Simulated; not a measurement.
# Cd3TeSe2: one candidate of a structure search, part 2 of 2

Where does this trial cell of Cd3TeSe2 go when cell and atoms are let free?

DFT PBE, scalar-relativistic, plane waves, PAW. The steps go on from the part before.

### 4 Relaxation on the finer mesh

The end of the coarse run is made exact in the group found at a tolerance of 0.06 Å and reduced to its primitive cell.

Input file input.yaml:

```yaml
crystal:
  lattice:
    - [-2.2409428554, 2.2409428554, 9.4779409179]
    - [2.2409428554, -2.2409428554, 9.4779409179]
    - [2.2409428554, 2.2409428554, -9.4779409179]
  atoms:
    - { symbol: Cd, position: [0.8413757354, 0.8413757354, 0.0] }
    - { symbol: Cd, position: [0.5, 0.5, 0.0] }
    - { symbol: Cd, position: [0.1586242646, 0.1586242646, 0.0] }
    - { symbol: Te, position: [0.75, 0.25, 0.5] }
    - { symbol: Se, position: [0.420746082, 0.920746082, 0.5] }
    - { symbol: Se, position: [0.079253918, 0.579253918, 0.5] }
basis:
  ecutwfc: 420
kpoints:
  mp_grid: { grid: [12, 12, 12] }
hamiltonian:
  xc: pbe
scf:
  occupations: { method: gaussian, width: 0.02 }
output:
  forces: true
  stress: true
  eigenvalues: true
  write_density: true
  write_potential: true
  elf: true
  volumetric_format: npy
relax:
  adjacent_minimum: "off"
  f_tol: 0.01
  max_steps: 80
  cell: { stress_tol: 0.05 }
```

Launch:

```sh
$ dft run input.yaml --threads 1 --pin off --max-ram 2560MiB --backend cpu --events-out ev --progress --plain --runs-dir out
```

What it wrote:

```text
Warning: RAYON_NUM_THREADS=1 ignored (pool sized by the plan → 1); use --threads N
basis.fft_grid_basis auto: the FFT boxes are laid along the combinations [[1, -1, 0], [0, 1, 0], [1, 0, 1]] of the cell's own vectors, 6.338, 9.994 and 4.482 Å long. The dense box has 45×72×30 points. Along the cell's own vectors, as sized, it would have 72×72×72, 3.84 times as many. Of the 8 symmetry operations that the crystal satisfies within crystal.symmetry.tolerance (time reversal apart; of a slab, those that keep its plane) the dense box along the cell's own vectors carries 8, and the one as laid loses 7 of those. basis.fft_grid_basis: typed keeps the cell's own vectors: state it where this run's energies or levels are differenced outside the engine with another run's, or held beside a run that keeps those vectors. Those combinations have planes normal to reciprocal vector 3, as the cell's own vectors have. Each planar average written beside output.write_density, output.write_potential has a row for each plane of the box: 30. The volumetric files lie along those combinations, not along the cell's own vectors: a cube or XSF file states them, and fields.json those of NumPy files.
Engine: dft, x86_64-unknown-linux-gnu
Pseudopotentials: kind: paw
Pseudopotential: Cd, paw, valence charge 20, recommended cutoff 420 eV (normal), Cd.paw
Pseudopotential: Te, paw, valence charge 16, recommended cutoff 420 eV (normal), Te.paw
Pseudopotential: Se, paw, valence charge 16, recommended cutoff 420 eV (normal), Se.paw
Functional definition: PBE
  parameter kappa = 0.804
  parameter beta = 0.06672455060314922
  exchange = pbe_x(kappa = kappa, mu = beta*pi^2/3)
  correlation = pbe_c(beta = beta)
Crystal: 6 atoms, lattice volume = 190.386 Å³
Basis set: ecut = 420 eV, 3759 PW (Γ), FFT grids on a1−a2, a2, a1+a3, exchange–correlation on 90×144×60 points (8 copies of the dense FFT grid, shifted against one another)
Bands: 65, of which v1, the nominal top of the filled ones, is band 54 counted from 1 (53 counted from 0)
Symmetry: 8 space group operations
Space group: I-4m2 (ITA 119), of the structure as read, at distance tolerance 5.8e-5 Å
k-points: 163 of 1728 (time reversal used)
Non-local potential: Cd, projectors of the file, l = 0: 3, l = 1: 2, l = 2: 2, l = 3: 1
Non-local potential: Te, projectors of the file, l = 0: 2, l = 1: 2, l = 2: 2, l = 3: 2
Non-local potential: Se, projectors of the file, l = 0: 2, l = 1: 2, l = 2: 3, l = 3: 1
PAW form: soft (Blöchl's): semilocal exchange-correlation on the pseudo side does not see the compensation charge
PAW one-centre angular grid: Cd, 590 points (default); XC on 64 Gauss nodes
PAW one-centre angular grid: Te, 590 points (default); XC on 64 Gauss nodes
PAW one-centre angular grid: Se, 590 points (default); XC on 64 Gauss nodes
Initial density: superposition of atomic densities (neutral atoms: chi_scale 0, normalization atom), corrected by the library's trained network
Initial wavefunctions: pseudopotential atomic-orbital guess
Functional: x = pbe(κ = 0.804, μ = 0.2195149727645171), c = pbe(β = 0.06672455060314922)
SCF iter   1: F=—  HF=-42684.866869 eV  |F-HF|=—  |Δ(HF+E_count)|=         —  Δρ=1.26e-3  dr2=7.36e-3  ethr=1.77e-3  ⟨swp⟩=6.4  Hψ=38167  notcnv=0  defer=47
preconditioner: auto → Resta (q_TF=auto, 2.482 Å⁻¹)  ε∞=4.0  [insulator: Δε(μ)=0.385 eV  Ē_g=11.425 eV  σ=0.020 eV  W_gap=1.00  n_scr=50 (ndim 8)  ℏωp=19.8 eV  f_vac=0.213  D(μ)=0.00/eV (n_scr^D=0)  ε∞_Penn≈4.0]
SCF iter   2: F=—  HF=-42684.867019 eV  |F-HF|=—  |Δ(HF+E_count)|=   1.49e-4  Δρ=6.64e-4  dr2=1.91e-3  ethr=6.82e-6  ⟨swp⟩=2.3  Hψ=17596  notcnv=0  defer=889
SCF iter   3: F=—  HF=-42684.867005 eV  |F-HF|=—  |Δ(HF+E_count)|=   1.42e-5  Δρ=2.45e-4  dr2=1.45e-4  ethr=1.76e-6  ⟨swp⟩=2.0  Hψ=14715  notcnv=0  defer=889
SCF iter   4: F=—  HF=-42684.867086 eV  |F-HF|=—  |Δ(HF+E_count)|=   8.10e-5  Δρ=1.10e-4  dr2=3.95e-5  ethr=1.34e-7  ⟨swp⟩=2.0  Hψ=14268  notcnv=0  defer=889
SCF iter   5: F=—  HF=-42684.867159 eV  |F-HF|=—  |Δ(HF+E_count)|=   7.36e-5  Δρ=4.04e-5  dr2=4.67e-6  ethr=3.66e-8  ⟨swp⟩=2.0  Hψ=13975  notcnv=0  defer=889
SCF iter   6: F=—  HF=-42684.867165 eV  |F-HF|=—  |Δ(HF+E_count)|=   5.81e-6  Δρ=1.37e-5  dr2=3.98e-7  ethr=4.32e-9  ⟨swp⟩=2.0  Hψ=13987  notcnv=0  defer=889
SCF iter   7: F=-42684.867166 eV  HF=-42684.867166 eV  |F-HF|=1.45e-8  |Δ(HF+E_count)|=   8.10e-7  Δρ=5.59e-6  dr2=7.59e-8  ethr=9.26e-11  ⟨swp⟩=14.6  Hψ=91468  notcnv=0
SCF 1 converged in 7 iterations: F = -42684.867166 eV  dr2 = 7.59e-8
  Residual-converged pass: ⟨swp⟩=1.0  Hψ=11269  notcnv=0  max |occ|·‖R‖ = 7.0e-9 eV (tolerance 1.0e-8 eV)  dr2=7.59e-8  dr2_onsite=4.11e-8  max |Δocc| = 5.5e-52
relax step   1: F+E_penalty+E_count = -42684.86716585 eV  Δ(F+E_penalty+E_count) = +0.000e0 eV  max|allowed force component| = 1.930e-2 eV/Å  Δτ_max = 0.0000 Å  P = +0.102 GPa  Ω = 190.386 Å³  (7 SCF iters, dr2 threshold 1.00e-7 eV, accepted)
Crystal: 6 atoms, lattice volume = 191.082 Å³
Initial density: handed on by an earlier stage of this run
Initial wavefunctions: those handed on with the density
iter 1 solved again at ethr=2.84e-7 eV; its pass at ethr=3.10e-3 eV (dr2=3.07e-4 eV) is discarded
SCF iter   1: F=—  HF=-42684.867221 eV  |F-HF|=—  |Δ(HF+E_count)|=         —  Δρ=3.53e-4  dr2=2.31e-4  ethr=2.84e-7  ⟨swp⟩=2.0  Hψ=43521  notcnv=0
preconditioner: auto → Resta (q_TF=auto, 2.481 Å⁻¹)  ε∞=4.0  [insulator: Δε(μ)=0.389 eV  Ē_g=11.401 eV  σ=0.020 eV  W_gap=1.00  n_scr=50 (ndim 8)  ℏωp=19.7 eV  f_vac=0.212  D(μ)=0.00/eV (n_scr^D=0)  ε∞_Penn≈4.0]
SCF iter   2: F=—  HF=-42684.867158 eV  |F-HF|=—  |Δ(HF+E_count)|=   6.38e-5  Δρ=1.52e-4  dr2=4.04e-5  ethr=2.14e-7  ⟨swp⟩=2.0  Hψ=14733  notcnv=0
SCF iter   3: F=—  HF=-42684.867137 eV  |F-HF|=—  |Δ(HF+E_count)|=   2.06e-5  Δρ=2.61e-5  dr2=2.02e-6  ethr=3.74e-8  ⟨swp⟩=2.0  Hψ=17423  notcnv=0
SCF iter   4: F=—  HF=-42684.867168 eV  |F-HF|=—  |Δ(HF+E_count)|=   3.14e-5  Δρ=1.34e-5  dr2=4.76e-7  ethr=1.87e-9  ⟨swp⟩=2.0  Hψ=17440  notcnv=0
SCF iter   5: F=—  HF=-42684.867169 eV  |F-HF|=—  |Δ(HF+E_count)|=   1.69e-7  Δρ=3.92e-6  dr2=4.99e-8  ethr=4.40e-10  ⟨swp⟩=2.0  Hψ=17429  notcnv=0
SCF iter   6: F=-42684.867169 eV  HF=-42684.867169 eV  |F-HF|=5.53e-9  |Δ(HF+E_count)|=   8.27e-8  Δρ=1.84e-6  dr2=6.88e-9  ethr=2.70e-11  ⟨swp⟩=8.2  Hψ=58734  notcnv=0
SCF 2 converged in 6 iterations: F = -42684.867169 eV  dr2 = 6.88e-9
relax step   2: F+E_penalty+E_count = -42684.86716867 eV  Δ(F+E_penalty+E_count) = -2.820e-6 eV  max|allowed force component| = 1.476e-2 eV/Å  Δτ_max = 0.0048 Å  P = -0.048 GPa  Ω = 191.082 Å³  energy of the carried Pulay correction = -1.461e-4 eV  (6 SCF iters, dr2 threshold 2.92e-8 eV, accepted)
Crystal: 6 atoms, lattice volume = 190.867 Å³
iter 1 solved again at ethr=5.05e-8 eV; its pass at ethr=3.10e-3 eV (dr2=5.46e-5 eV) is discarded
SCF iter   1: F=—  HF=-42684.867302 eV  |F-HF|=—  |Δ(HF+E_count)|=         —  Δρ=1.69e-4  dr2=4.72e-5  ethr=5.05e-8  ⟨swp⟩=2.0  Hψ=41163  notcnv=0
preconditioner: auto → Resta (q_TF=auto, 2.481 Å⁻¹)  ε∞=4.0  [insulator: Δε(μ)=0.392 eV  Ē_g=11.406 eV  σ=0.020 eV  W_gap=1.00  n_scr=50 (ndim 8)  ℏωp=19.8 eV  f_vac=0.211  D(μ)=0.00/eV (n_scr^D=0)  ε∞_Penn≈4.0]
SCF iter   2: F=—  HF=-42684.867309 eV  |F-HF|=—  |Δ(HF+E_count)|=   7.20e-6  Δρ=7.26e-5  dr2=7.59e-6  ethr=4.37e-8  ⟨swp⟩=2.0  Hψ=16073  notcnv=0
SCF iter   3: F=—  HF=-42684.867280 eV  |F-HF|=—  |Δ(HF+E_count)|=   2.84e-5  Δρ=1.04e-5  dr2=2.32e-7  ethr=7.03e-9  ⟨swp⟩=2.0  Hψ=17424  notcnv=0
SCF iter   4: F=—  HF=-42684.867281 eV  |F-HF|=—  |Δ(HF+E_count)|=   2.14e-7  Δρ=5.21e-6  dr2=5.27e-8  ethr=2.15e-10  ⟨swp⟩=2.0  Hψ=17761  notcnv=0
SCF iter   5: F=-42684.867281 eV  HF=-42684.867281 eV  |F-HF|=5.85e-9  |Δ(HF+E_count)|=   1.13e-9  Δρ=1.38e-6  dr2=5.57e-9  ethr=1.26e-11  ⟨swp⟩=8.2  Hψ=59916  notcnv=0
SCF 3 converged in 5 iterations: F = -42684.867281 eV  dr2 = 5.57e-9
relax step   3: F+E_penalty+E_count = -42684.86728068 eV  Δ(F+E_penalty+E_count) = -1.120e-4 eV  max|allowed force component| = 7.600e-4 eV/Å  Δτ_max = 0.0024 Å  P = -0.002 GPa  Ω = 190.867 Å³  energy of the carried Pulay correction = -1.011e-4 eV  (5 SCF iters, dr2 threshold 1.36e-8 eV, accepted)
Initial wavefunctions: pseudopotential atomic-orbital guess (no wavefunctions were taken with the density)
iter 1 solved again at ethr=1.52e-7 eV; its pass at ethr=3.10e-3 eV (dr2=1.64e-4 eV) is discarded
SCF iter   1: F=—  HF=-42684.866778 eV  |F-HF|=—  |Δ(HF+E_count)|=         —  Δρ=8.07e-5  dr2=2.84e-7  ethr=1.52e-7  ⟨swp⟩=3.9  Hψ=66918  notcnv=0
SCF iter   2: F=—  HF=-42684.867227 eV  |F-HF|=—  |Δ(HF+E_count)|=   4.49e-4  Δρ=4.08e-5  dr2=7.02e-8  ethr=2.63e-10  ⟨swp⟩=2.5  Hψ=19148  notcnv=0
SCF iter   3: F=—  HF=-42684.867381 eV  |F-HF|=—  |Δ(HF+E_count)|=   1.54e-4  Δρ=1.50e-6  dr2=1.04e-9  ethr=6.50e-11  ⟨swp⟩=2.0  Hψ=14996  notcnv=0
SCF iter   4: F=—  HF=-42684.867381 eV  |F-HF|=—  |Δ(HF+E_count)|=   1.61e-7  Δρ=1.95e-7  dr2=1.26e-10  ethr=1.00e-12  ⟨swp⟩=2.0  Hψ=17969  notcnv=0
SCF iter   5: F=-42684.867381 eV  HF=-42684.867381 eV  |F-HF|=2.91e-10  |Δ(HF+E_count)|=  7.28e-11  Δρ=1.24e-7  dr2=4.50e-11  ethr=1.00e-12  ⟨swp⟩=6.1  Hψ=45771  notcnv=0
SCF 4 converged in 5 iterations: F = -42684.867381 eV  dr2 = 4.50e-11
relax step   4: F+E_penalty+E_count = -42684.86738124 eV  Δ(F+E_penalty+E_count) = -1.006e-4 eV  max|allowed force component| = 7.573e-4 eV/Å  Δτ_max = 0.0000 Å  P = -0.002 GPa  Ω = 190.867 Å³  stress off target by 5.57e-3 GPa  SCF on the basis re-selected at this cell (its energy is not comparable with the rows above)  (5 SCF iters)
basis re-selected at this cell: Δ(F+E_penalty+E_count) = -1.006e-4 eV, ΔP = -0.000 GPa vs the last step (what re-selecting the basis moved, of the pressure what is left beyond the Pulay correction that the steps carried, after the strain that the cell walked since its last selection, with what the two solves' SCF thresholds leave and, on support functions, any second-order correction that the steps lacked; it is no measure of the basis error at this ecutwfc). This SCF's stress stands 5.57e-3 GPa from its target on what of the cell is left free (relax.cell.stress_tol is 5.00e-2 GPa) and its largest allowed force component is 7.57e-4 eV/Å (relax.f_tol is 1.00e-2 eV/Å): within both
SCF converged after 5 iterations
Free energy (F): -42684.867381 eV
Harris-Foulkes:  -42684.867381 eV  (|F-HF|=2.91e-10)
Internal energy: -42684.867381 eV  (E = F + TS)
E sigma→0 (E₀):  -42684.867381 eV
Fermi energy:    6.966114 eV
--- Per-component energies (eV) ---
  E_band       = -2640.889427
  E_kinetic    = 1929.968757
  E_local      = -18669.685800  (includes V_loc(G=0)·N_el)
  E_nonlocal   = -1400.888571
  E_hartree    = 9013.755376
  E_xc         = -861.427047
  E_vxc        = -963.308664  (∫ρ·V_xc dr)
  E_paw        = -20735.963703  (= ΣΔE_a)
  E_vpaw       = -1564.484284  (= ΣTr[D̂ρ^β])
  E_aug_tail   = -0.001371  (compensation charges beyond the density's cutoff)
  E_ewald      = -11960.625022
  E_smearing   = -0.000000  (= −TS)
  E_closure    = -0.000000  (closes the sum)
  Σ components = -42684.867381   (vs F -42684.867381, Δ=0.00e0)
--- Forces (eV/Å), atoms counted from 1 ---
  atom   1  Cd    -0.00000000     0.00000000     0.00075733
  atom   2  Cd    -0.00000000     0.00000000     0.00000000
  atom   3  Cd    -0.00000000     0.00000000    -0.00075733
  atom   4  Te     0.00000000    -0.00000000     0.00000000
  atom   5  Se     0.00000000     0.00000000     0.00037956
  atom   6  Se     0.00000000     0.00000000    -0.00037956
  max |Σ_I F_I| component: 1.91e-17 eV/Å
--- Stress (GPa, compression-positive) ---
        0.000123       0.000000       0.000000
        0.000000       0.000123       0.000000
       -0.000000       0.000000      -0.005568
  P = ⅓ Tr σ = -0.0018 GPa (-0.018 kbar)
--- Band table (eV; the first three rows and the last of 163) ---
  k-point 0: bands = ["-95.0247", "-95.0247", "-94.9779", "-56.1041", "-56.1041", "-56.0880", "-56.0880", "-56.0778", "-56.0778", "-56.0552", "-56.0414", "-56.0414", "-40.0034", "-40.0034", "-40.0006", "-40.0005", "-39.9937", "-39.9937", "-39.9924", "-39.9924", "-39.9874", "-39.9874", "-28.9481", "-28.9481", "-28.9478", "-28.9277", "-28.9209", "-5.5888", "-5.3616", "-3.7661", "-1.1900", "-1.1900", "-1.1847", "-1.0703", "-1.0703", "-1.0340", "-1.0340", "-1.0231", "-1.0158", "-0.9210", "-0.9159", "-0.8997", "-0.8515", "-0.7830", "-0.7688", "3.3712", "3.6344", "5.1241", "5.1241", "5.5226", "5.5226", "6.6713", "6.7699", "6.7699", "7.1617", "9.9622", "9.9962", "10.1910", "10.3006", "12.1648", "12.1648", "12.1752", "14.2820", "14.2965", "14.6396"]
  k-point 1: bands = ["-95.0247", "-95.0247", "-94.9779", "-56.1041", "-56.1041", "-56.0880", "-56.0880", "-56.0778", "-56.0778", "-56.0552", "-56.0414", "-56.0414", "-40.0034", "-40.0034", "-40.0006", "-40.0005", "-39.9937", "-39.9937", "-39.9924", "-39.9924", "-39.9874", "-39.9873", "-28.9481", "-28.9481", "-28.9477", "-28.9276", "-28.9209", "-5.5673", "-5.3557", "-3.7487", "-1.1789", "-1.1739", "-1.1718", "-1.0808", "-1.0799", "-1.0519", "-1.0472", "-0.9954", "-0.9921", "-0.9198", "-0.9143", "-0.9005", "-0.8545", "-0.7513", "-0.7395", "3.2919", "3.5351", "5.0066", "5.1537", "5.4032", "5.4800", "6.0507", "6.5292", "6.6112", "7.9680", "10.1567", "10.1648", "10.4607", "10.6207", "11.8269", "12.3541", "12.3908", "13.4716", "13.5604", "14.6585"]
  k-point 2: bands = ["-95.0247", "-95.0247", "-94.9779", "-56.1041", "-56.1041", "-56.0880", "-56.0880", "-56.0778", "-56.0778", "-56.0552", "-56.0415", "-56.0415", "-40.0034", "-40.0034", "-40.0006", "-40.0006", "-39.9938", "-39.9937", "-39.9924", "-39.9924", "-39.9873", "-39.9873", "-28.9482", "-28.9482", "-28.9476", "-28.9274", "-28.9209", "-5.5087", "-5.3399", "-3.7009", "-1.1479", "-1.1449", "-1.1179", "-1.0904", "-1.0875", "-1.0689", "-1.0580", "-0.9633", "-0.9562", "-0.9264", "-0.9068", "-0.9019", "-0.8647", "-0.6704", "-0.6672", "3.1219", "3.3068", "4.6890", "4.9348", "5.0056", "5.4215", "5.7123", "6.1765", "6.2369", "8.9247", "10.4293", "10.4611", "11.1468", "11.2175", "11.5391", "12.4797", "12.6956", "12.9621", "13.1122", "14.5496"]
  k-point 162: bands = ["-95.0247", "-95.0247", "-94.9779", "-56.1041", "-56.1041", "-56.0880", "-56.0879", "-56.0778", "-56.0778", "-56.0552", "-56.0414", "-56.0414", "-40.0034", "-40.0034", "-40.0006", "-40.0005", "-39.9937", "-39.9937", "-39.9924", "-39.9924", "-39.9874", "-39.9874", "-28.9481", "-28.9481", "-28.9478", "-28.9277", "-28.9209", "-5.5771", "-5.3753", "-3.7661", "-1.1549", "-1.1549", "-1.1401", "-1.1401", "-1.1205", "-1.1022", "-1.0323", "-0.9987", "-0.9987", "-0.9471", "-0.9089", "-0.9079", "-0.8967", "-0.8504", "-0.5549", "2.8134", "4.9130", "4.9434", "4.9434", "5.1046", "5.9529", "5.9529", "6.4776", "6.4776", "8.9158", "9.0026", "9.8554", "9.9937", "11.0841", "11.2866", "12.7390", "12.7390", "13.2258", "13.2258", "14.6772"]
--- Relaxed structure (3 steps of the walk, 3 accepted, 1 SCFs on fresh bases) ---
  F+E_penalty+E_count = -42684.86738124 eV   max|allowed force component| = 7.573e-4 eV/Å   (the final SCF, on the basis selected at the relaxed cell)
  cell:  # Å, volume = 190.8669 Å³
    - [-2.243333718658006, 2.243333718658006, 9.481624516736906]
    - [2.243333718658006, -2.243333718658006, 9.481624516736906]
    - [2.243333718658006, 2.243333718658006, -9.481624516736906]
  atoms:
    - { symbol: Cd, position: [0.8413213654220983, 0.8413213654220983, 2.8381393636933296e-19] }
    - { symbol: Cd, position: [0.49999999999999994, 0.49999999999999994, 1.6487838150542494e-19] }
    - { symbol: Cd, position: [0.1586786345779016, 0.1586786345779016, 4.5942826641516296e-20] }
    - { symbol: Te, position: [0.75, 0.24999999999999997, 0.5] }
    - { symbol: Se, position: [0.42087290038779246, 0.9208729003877925, 0.5] }
    - { symbol: Se, position: [0.07912709961220755, 0.5791270996122075, 0.5] }
```

Run time: 5.7 min. Hardware: 1 thread of Intel Xeon 6975P-C (Granite Rapids), shared host; peak memory 1.5 GiB.

Step by step:

```csv
step,energy from step 1 (eV/cell),largest force component (eV/Å),pressure (GPa),volume (Å³)
1,0.0000,0.0193,0.10,190.39
2,0.0000,0.0148,-0.05,191.08
3,-0.0001,0.0008,0.00,190.87
4,-0.0002,0.0008,0.00,190.87
```

Step 1 is the start. Step 4 repeats the geometry before it on a plane-wave basis chosen anew for that cell, so its energy need not be comparable with the rows above.

Lengths and angles in the start's conventional setting:

|  | before | after | change |
| --- | --- | --- | --- |
| a (Å) | 4.482 | 4.487 | +0.1 % |
| b (Å) | 4.482 | 4.487 | +0.1 % |
| c (Å) | 18.956 | 18.963 | 0.0 % |
| volume (Å³/atom) | 31.73 | 31.81 | +0.3 % |
| shortest distance (Å) | 2.698 | 2.699 | 0.0 % |
| space group (0.01 Å) | I-4m2 | I-4m2 | same |

The run keeps the 8 symmetry operations of the start, so it could not have lowered the symmetry.

Axes a, b and c in the maps are those of this run's conventional cell (a, b, c = 4.487, 4.487, 18.963 Å).

Density in a lattice plane of the grid's cell (edges 4.49 and 18.96 Å, at 0.000 of the third edge), which holds Cd and Te and Se.

Ten even steps from ' ' (0.01 e/Å³) to '@' (26.58 e/Å³):
```
            
            
%%          
            
      **    
            
            
            
            
@@..      ..
      ..    
      ==    
            
            
            
            
%%          
      ==    
      ..    
            
```
Columns run along the first of these edges and rows up along the second, over one cell in 6 and 20 even steps from the bottom left corner. Atoms in the plane (fractional): Cd at (0.00, 0.84), Cd at (0.00, 0.50), Cd at (0.00, 0.16), Te at (0.50, 0.75), Se at (0.50, 0.42), Se at (0.50, 0.08).

ELF in the same plane.

Ten even steps from '0' (0.00) to '9' (0.92):
```
000000
210001
941314
427572
164146
036563
001310
000000
220002
942524
228682
048484
004740
000000
100000
421012
943734
228482
048684
003530
```
Columns run along the first of these edges and rows up along the second, over one cell in 6 and 20 even steps from the bottom left corner. Atoms in the plane (fractional): Cd at (0.00, 0.84), Cd at (0.00, 0.50), Cd at (0.00, 0.16), Te at (0.50, 0.75), Se at (0.50, 0.42), Se at (0.50, 0.08).

Both are smooth fields of the valence electrons: close to the nuclei they are not physical.

Outside the cores ELF peaks at 0.82 in the shell around Se, 0.9 Å from Se; 0.69 beside Te, off the lines to its neighbours, 1.3 Å from Te.

### 5 What came out

What follows sums up all 2 parts. Changes of volume or cell count from the first structure of part 1.

| quantity | value |
| --- | --- |
| symmetry at the end (tolerance 0.02 Å) | space group I-4m2 (No. 119) |
| conventional cell | a = 4.487 Å, b = 4.487 Å, c = 18.963 Å, α = 90.00°, β = 90.00°, γ = 90.00° |
| volume | 31.81 Å³/atom |
| energy over the elements | -0.57 eV/atom |
| gap on the mesh | 0.39 eV |

The space group I-4m2 (No. 119) is kept, and the volume per atom grows by 17.0 % from the first guess. A negative formation energy is needed for stability but isn't enough; other structures and compounds were not set against it here. No finished test with a distortion of lower symmetry is shown, so the end may be a saddle point. These runs have no spin-orbit coupling; with Te it would split and shift bands.
